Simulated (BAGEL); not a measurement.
# CH5BFO− (SMILES C[BH-](O)F): HF/STO-3G (density fitting with qzvpp-jkfit)

Aim: the energy change on altering one bond length of CH5BFO− at HF/STO-3G (density fitting with qzvpp-jkfit), from 2 runs. 

Program for the calculation: BAGEL 1.2.2.

### 1 Starting point

CH5BFO−: 9 atoms, total charge -1, spin state singlet. SMILES: `C[BH-](O)F`. The shape is that of a GFN2-xTB optimisation. This is one conformer, not always the lowest.

Bond lengths: C1–B2 1.640 Å, B2–O3 1.482 Å, B2–F4 1.465 Å, C1–H5 1.092 Å, C1–H6 1.090 Å, C1–H7 1.090 Å, B2–H8 1.240 Å, O3–H9 0.957 Å. Some angles: C1–B2–O3 110.1°, C1–B2–F4 109.4°, O3–B2–F4 107.9°, C1–B2–H8 112.1°, O3–B2–H8 111.6°, F4–B2–H8 105.6°, B2–C1–H5 111.3°, B2–C1–H6 111.5°, B2–C1–H7 111.0°, B2–O3–H9 106.0°.

### 2 The energy at HF/STO-3G (density fitting with qzvpp-jkfit)

File calc.json:

```json
{ "bagel" : [

{
  "title" : "molecule",
  "basis" : "sto-3g",
  "df_basis" : "qzvpp-jkfit",
  "angstrom" : true,
  "geometry" : [
    { "atom" : "C", "xyz" : [      -0.514550,       0.758990,      -0.631140 ] },
    { "atom" : "B", "xyz" : [       0.277390,      -0.485140,       0.087140 ] },
    { "atom" : "O", "xyz" : [       0.819160,      -0.054490,       1.397570 ] },
    { "atom" : "F", "xyz" : [      -0.659630,      -1.585220,       0.327010 ] },
    { "atom" : "H", "xyz" : [      -0.967480,       0.449140,      -1.574770 ] },
    { "atom" : "H", "xyz" : [      -1.309970,       1.147560,       0.004940 ] },
    { "atom" : "H", "xyz" : [       0.166530,       1.583190,      -0.845590 ] },
    { "atom" : "H", "xyz" : [       1.164420,      -0.956320,      -0.640040 ] },
    { "atom" : "H", "xyz" : [       1.024130,      -0.857700,       1.874880 ] }
  ]
},

{
  "title" : "hf",
  "charge" : -1
},

{
  "title" : "print",
  "file" : "orbitals.molden",
  "orbitals" : true
}

]}
```

Launch:

```console
$ BAGEL_NUM_THREADS=1 BAGEL calc.json > calc.out
```

Standard output:

```text
* using 1 threads per process

  ===============================================================
  ===============================================================

  *** Geometry ***

  { "atom" : "C", "xyz" : [     -0.972359,      1.434283,     -1.192682 ] },
  { "atom" : "B", "xyz" : [      0.524191,     -0.916782,      0.164671 ] },
  { "atom" : "O", "xyz" : [      1.547988,     -0.102971,      2.641025 ] },
  { "atom" : "F", "xyz" : [     -1.246520,     -2.995632,      0.617959 ] },
  { "atom" : "H", "xyz" : [     -1.828272,      0.848752,     -2.975884 ] },
  { "atom" : "H", "xyz" : [     -2.475485,      2.168574,      0.009335 ] },
  { "atom" : "H", "xyz" : [      0.314696,      2.991796,     -1.597934 ] },
  { "atom" : "H", "xyz" : [      2.200435,     -1.807183,     -1.209500 ] },
  { "atom" : "H", "xyz" : [      1.935325,     -1.620818,      3.543010 ] },

  Number of auxiliary basis functions:      394

  Since a DF basis is specified, we compute 2- and 3-index integrals:
    o Being stored without compression. Storage requirement is 0.002 GB

  Number of basis functions:       25
  Number of electrons      :       33

    * METHOD: MOLECULE                             0.11

  *** RHF ***

  === Nuclear Repulsion ===
   116.8775406444

      * DIIS with orbital gradients will be used.

  === RHF iteration (sto-3g) ===
      0       -236.41662265          0.02141633           0.01
      1       -236.51555231          0.00416428           0.01
      2       -236.51990239          0.00109767           0.01
      3       -236.52028049          0.00015246           0.01
      4       -236.52028908          0.00002714           0.01
      5       -236.52028934          0.00000320           0.01
      6       -236.52028934          0.00000053           0.01
      7       -236.52028934          0.00000016           0.01
      8       -236.52028934          0.00000004           0.01
      9       -236.52028934          0.00000001           0.01
    * SCF iteration converged.

    * Permanent dipole moment:
           (    0.302341,    -0.029526,    -0.195421) a.u.

    * METHOD: HF                                   0.15

    * METHOD: PRINT                                0.00

  ===============================================================
```

Wall time 0.38 s (1 thread of Arm Neoverse V1, shared host).

### 3 The distorted shape, same level

File hf.json:

```json
{ "bagel" : [

{
  "title" : "molecule",
  "basis" : "sto-3g",
  "df_basis" : "qzvpp-jkfit",
  "angstrom" : true,
  "geometry" : [
    { "atom" : "C", "xyz" : [      -0.373966,       0.924038,      -0.667128 ] },
    { "atom" : "B", "xyz" : [       0.417974,      -0.320092,       0.051152 ] },
    { "atom" : "O", "xyz" : [       0.959744,       0.110558,       1.361582 ] },
    { "atom" : "F", "xyz" : [      -0.659630,      -1.585220,       0.327010 ] },
    { "atom" : "H", "xyz" : [      -0.826896,       0.614188,      -1.610758 ] },
    { "atom" : "H", "xyz" : [      -1.169386,       1.312608,      -0.031048 ] },
    { "atom" : "H", "xyz" : [       0.307114,       1.748238,      -0.881578 ] },
    { "atom" : "H", "xyz" : [       1.305004,      -0.791272,      -0.676028 ] },
    { "atom" : "H", "xyz" : [       1.164714,      -0.692652,       1.838892 ] }
  ]
},

{ "title" : "hf", "charge" : -1 },

{ "title" : "print", "file" : "orbitals.molden", "orbitals" : true }

]}
```

Launch:

```console
$ BAGEL_NUM_THREADS=1 BAGEL hf.json > hf.out
```

Standard output:

```text
* using 1 threads per process

  ===============================================================
  ===============================================================

  *** Geometry ***

  { "atom" : "C", "xyz" : [     -0.706693,      1.746179,     -1.260689 ] },
  { "atom" : "B", "xyz" : [      0.789856,     -0.604886,      0.096663 ] },
  { "atom" : "O", "xyz" : [      1.813653,      0.208924,      2.573017 ] },
  { "atom" : "F", "xyz" : [     -1.246520,     -2.995632,      0.617959 ] },
  { "atom" : "H", "xyz" : [     -1.562607,      1.160647,     -3.043891 ] },
  { "atom" : "H", "xyz" : [     -2.209819,      2.480470,     -0.058672 ] },
  { "atom" : "H", "xyz" : [      0.580361,      3.303691,     -1.665941 ] },
  { "atom" : "H", "xyz" : [      2.466100,     -1.495287,     -1.277508 ] },
  { "atom" : "H", "xyz" : [      2.200990,     -1.308923,      3.475002 ] },

  Number of auxiliary basis functions:      394

  Since a DF basis is specified, we compute 2- and 3-index integrals:
    o Being stored without compression. Storage requirement is 0.002 GB

  Number of basis functions:       25
  Number of electrons      :       33

    * METHOD: MOLECULE                             0.11

  *** RHF ***

  === Nuclear Repulsion ===
   112.3867576533

      * DIIS with orbital gradients will be used.

  === RHF iteration (sto-3g) ===
      0       -236.35685169          0.02280376           0.01
      1       -236.47696086          0.00494016           0.01
      2       -236.48291963          0.00135077           0.01
      3       -236.48347596          0.00016965           0.01
      4       -236.48348649          0.00002344           0.01
      5       -236.48348669          0.00000306           0.01
      6       -236.48348669          0.00000068           0.01
      7       -236.48348669          0.00000019           0.01
      8       -236.48348669          0.00000004           0.01
      9       -236.48348669          0.00000001           0.01
     10       -236.48348669          0.00000000           0.01
    * SCF iteration converged.

    * Permanent dipole moment:
           (    0.167750,    -0.184985,    -0.178940) a.u.

    * METHOD: HF                                   0.16

    * METHOD: PRINT                                0.00

  ===============================================================
```

Run time: 0.38 s. Hardware: 1 thread of Arm Neoverse V1, shared host.

### 4 Summary of results

Level: HF/STO-3G (density fitting with qzvpp-jkfit).

| quantity | value |
| --- | --- |
| first shape: total energy | -236.52029 Eh |
| first shape: HOMO energy | -0.85 eV |
| first shape: LUMO energy | 23.54 eV |
| first shape: HOMO–LUMO gap (to an unbound level, set by the basis) | 24.38 eV |
| distorted shape: total energy | -236.48349 Eh |
| distorted shape: HOMO energy | -1.00 eV |
| distorted shape: LUMO energy | 21.51 eV |
| distorted shape: HOMO–LUMO gap (to an unbound level, set by the basis) | 22.51 eV |
| energy change with the B2–F4 bond stretched from 1.465 to 1.685 Å | 1.001 eV |

In words: With the B2–F4 bond stretched from 1.465 to 1.685 Å the energy rises by 1.00 eV (97 kJ/mol). The first shape isn't relaxed at this level, so the change isn't measured from a minimum. The minimal basis adds a large error of its own.
